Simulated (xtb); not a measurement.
**doublet C3H7AlF at GFN1-xTB**

Aim: an optimisation with harmonic vibrations of doublet C3H7AlF. 

Program for the calculation: xtb 6.7.1.

1 further run of the same task is left out (set aside as unsound or not needed).

### 1 The molecule

C3H7AlF: 12 atoms, total charge 0, spin state doublet. SMILES of the parent species: `C=[C](C)[AlH2-][F]`. The shape comes from GFN2-xTB, which is rough for such elements, and wasn't checked as a minimum. This is one conformer, not always the lowest. That shape belongs to the parent species and isn't relaxed for this state. The run starts from this shape.

Bond lengths: C1–C2 1.331 Å, C2–C3 1.514 Å, C2–Al4 2.047 Å, Al4–F5 1.689 Å, C1–H6 1.094 Å, C1–H7 1.082 Å, C3–H8 1.093 Å, C3–H9 1.091 Å, C3–H10 1.094 Å, Al4–H11 1.605 Å, Al4–H12 1.605 Å. Some angles: C1–C2–C3 117.9°, C1–C2–Al4 133.3°, C3–C2–Al4 108.8°, C2–Al4–F5 114.8°, C2–C1–H6 124.1°, C2–C1–H7 121.2°, C2–C3–H8 111.2°, C2–C3–H9 108.8°, C2–C3–H10 112.0°, C2–Al4–H11 106.5°.

### 2 An optimisation with harmonic vibrations at GFN1-xTB

File xtb.inp:

```
$chrg 0
$spin 1
$end
```

File start.xyz:

```xyz
12

C      0.02606     1.72543     0.29006
C      0.03204     0.40682     0.11100
C      0.95671    -0.42116     0.97814
Al    -0.96188    -0.84063    -1.17232
F     -2.03918    -0.06793    -2.21929
H      0.64945     2.24810     1.02160
H     -0.61739     2.36781    -0.29614
H      0.65020    -0.38685     2.02685
H      0.91453    -1.45955     0.64499
H      1.99298    -0.07698     0.91650
H      0.16239    -1.59867    -2.03143
H     -1.76591    -1.89638    -0.26995
```

Run with:

```console
$ xtb --gfn 1 --ohess --input xtb.inp --cma --parallel 1 -- start.xyz > start.out 2> xtb.err
```

The program printed:

```text
* xtb version 6.7.1
[...]
          :  # basis functions                  40          :
[...]
          :  # electrons                        29          :
[...]
          :  Hamiltonian                  GFN1-xTB          :
[...]
          :  net charge                          0          :
          :  unpaired electrons                  1          :
[...]
   *** convergence criteria satisfied after 19 iterations ***
[...]
   *** GEOMETRY OPTIMIZATION CONVERGED AFTER 38 ITERATIONS ***
[...]
   *** convergence criteria satisfied after 3 iterations ***
[...]
         ::                     SUMMARY                     ::
         :::::::::::::::::::::::::::::::::::::::::::::::::::::
         :: total energy             -16.517004855969 Eh    ::
         :: gradient norm              0.000239641087 Eh/a0 ::
         :: HOMO-LUMO gap              4.008119620113 eV    ::
         ::.................................................::
         :: SCC energy               -16.686646768730 Eh    ::
         :: -> electrostatic           0.036954075170 Eh    ::
         :: repulsion energy           0.173436350172 Eh    ::
         :: dispersion energy         -0.003794437411 Eh    ::
         :: halogen bond corr.         0.000000000000 Eh    ::
         :: add. restraining           0.000000000000 Eh    ::
         :: total charge              -0.000000000000 e     ::
         :::::::::::::::::::::::::::::::::::::::::::::::::::::
[...]
        15        1.0000           -0.4042117             -10.9992 (HOMO)
        16                         -0.2569161              -6.9910 (LUMO)
[...]
 projected vibrational frequencies (cm⁻¹)
eigval :       -0.00    -0.00    -0.00     0.00     0.00     0.00
eigval :        8.53    54.43   132.17   154.23   215.02   246.52
eigval :      271.02   385.63   455.62   529.50   598.06   635.74
eigval :      683.92   824.88   881.37   948.42  1006.07  1090.86
eigval :     1331.64  1353.15  1416.27  1432.39  1704.47  1718.09
eigval :     1774.44  2978.23  2997.23  3016.29  3030.81  3085.75
 reduced masses (amu)
    1:      4.73    2:      5.10    3:      5.33    4:      6.55    5:      7.28    6:      3.87
[...]
         ::                  THERMODYNAMIC                  ::
         :::::::::::::::::::::::::::::::::::::::::::::::::::::
         :: total free energy         -16.470662102627 Eh   ::
         ::.................................................::
         :: total energy              -16.517004855969 Eh   ::
         :: zero point energy           0.079646407858 Eh   ::
         :: G(RRHO) w/o ZPVE           -0.033303654516 Eh   ::
         :: G(RRHO) contrib.            0.046342753343 Eh   ::
         :::::::::::::::::::::::::::::::::::::::::::::::::::::
[...]
          | TOTAL ENERGY              -16.517004855969 Eh   |
          | TOTAL ENTHALPY            -16.427552124176 Eh   |
          | TOTAL FREE ENERGY         -16.470662102627 Eh   |
          | GRADIENT NORM               0.000239641192 Eh/α |
[...]
```

Standard error:

```text
normal termination of xtb
```

It also wrote xtbopt.xyz:

```text
12
 energy: -16.517004855969 gnorm: 0.000239641087 xtb: 6.7.1 (unknown-commit)
C            0.11153682300211        1.73805777817692        0.05658942291439
C            0.08865654467854        0.43006632767843        0.00079769462837
C           -1.04337659916145       -0.52701867987007        0.03593246977739
Al           2.00362205079970       -0.58105297962878       -0.08842752267778
F            3.03046246470207        0.72925185615021        0.07608736604877
H           -0.79736926366919        2.32422565860211        0.19244862049751
H            1.02025829418194        2.32456351450092       -0.01421332017790
H           -1.20208126055892       -0.96973271610789       -0.95018486150008
H           -0.85741721704061       -1.33688490505879        0.74633120963249
H           -1.95916643722080       -0.00850135225425        0.33644336490020
H            2.02404664571435       -1.45915797339868        1.15420161847721
H            1.91247907991912       -0.99755969852884       -1.56169507691877
```

Wall time 0.72 s (1 thread of Arm Neoverse V2, shared host).

### 3 Results

At GFN1-xTB:

| quantity | value |
| --- | --- |
| total energy at the end | -16.51700 Eh |
| dipole moment | 4.91 D |
| HOMO energy (partly filled) | -11.00 eV |
| LUMO energy | -6.99 eV |
| dispersion energy | -9.96 kJ/mol |
| lowest harmonic wavenumber | 9 cm⁻¹ |
| highest harmonic wavenumber | 3086 cm⁻¹ |
| zero-point energy | 209.1 kJ/mol |

**Reading.** At the final geometry: Bond lengths: C1–C2 1.309 Å, C2–C3 1.483 Å, C2–Al4 2.167 Å, Al4–F5 1.673 Å, C1–H6 1.090 Å, C1–H7 1.084 Å, C3–H8 1.093 Å, C3–H9 1.093 Å, C3–H10 1.094 Å, Al4–H11 1.522 Å, Al4–H12 1.534 Å. Some angles: C1–C2–C3 131.1°, C1–C2–Al4 116.9°, C3–C2–Al4 112.0°, C2–Al4–F5 100.0°, C2–C1–H6 121.9°, C2–C1–H7 123.5°, C2–C3–H8 110.6°, C2–C3–H9 111.3°, C2–C3–H10 109.8°, C2–Al4–H11 104.3°. All 30 modes are real, though the softest (9 cm⁻¹) is within numerical noise.
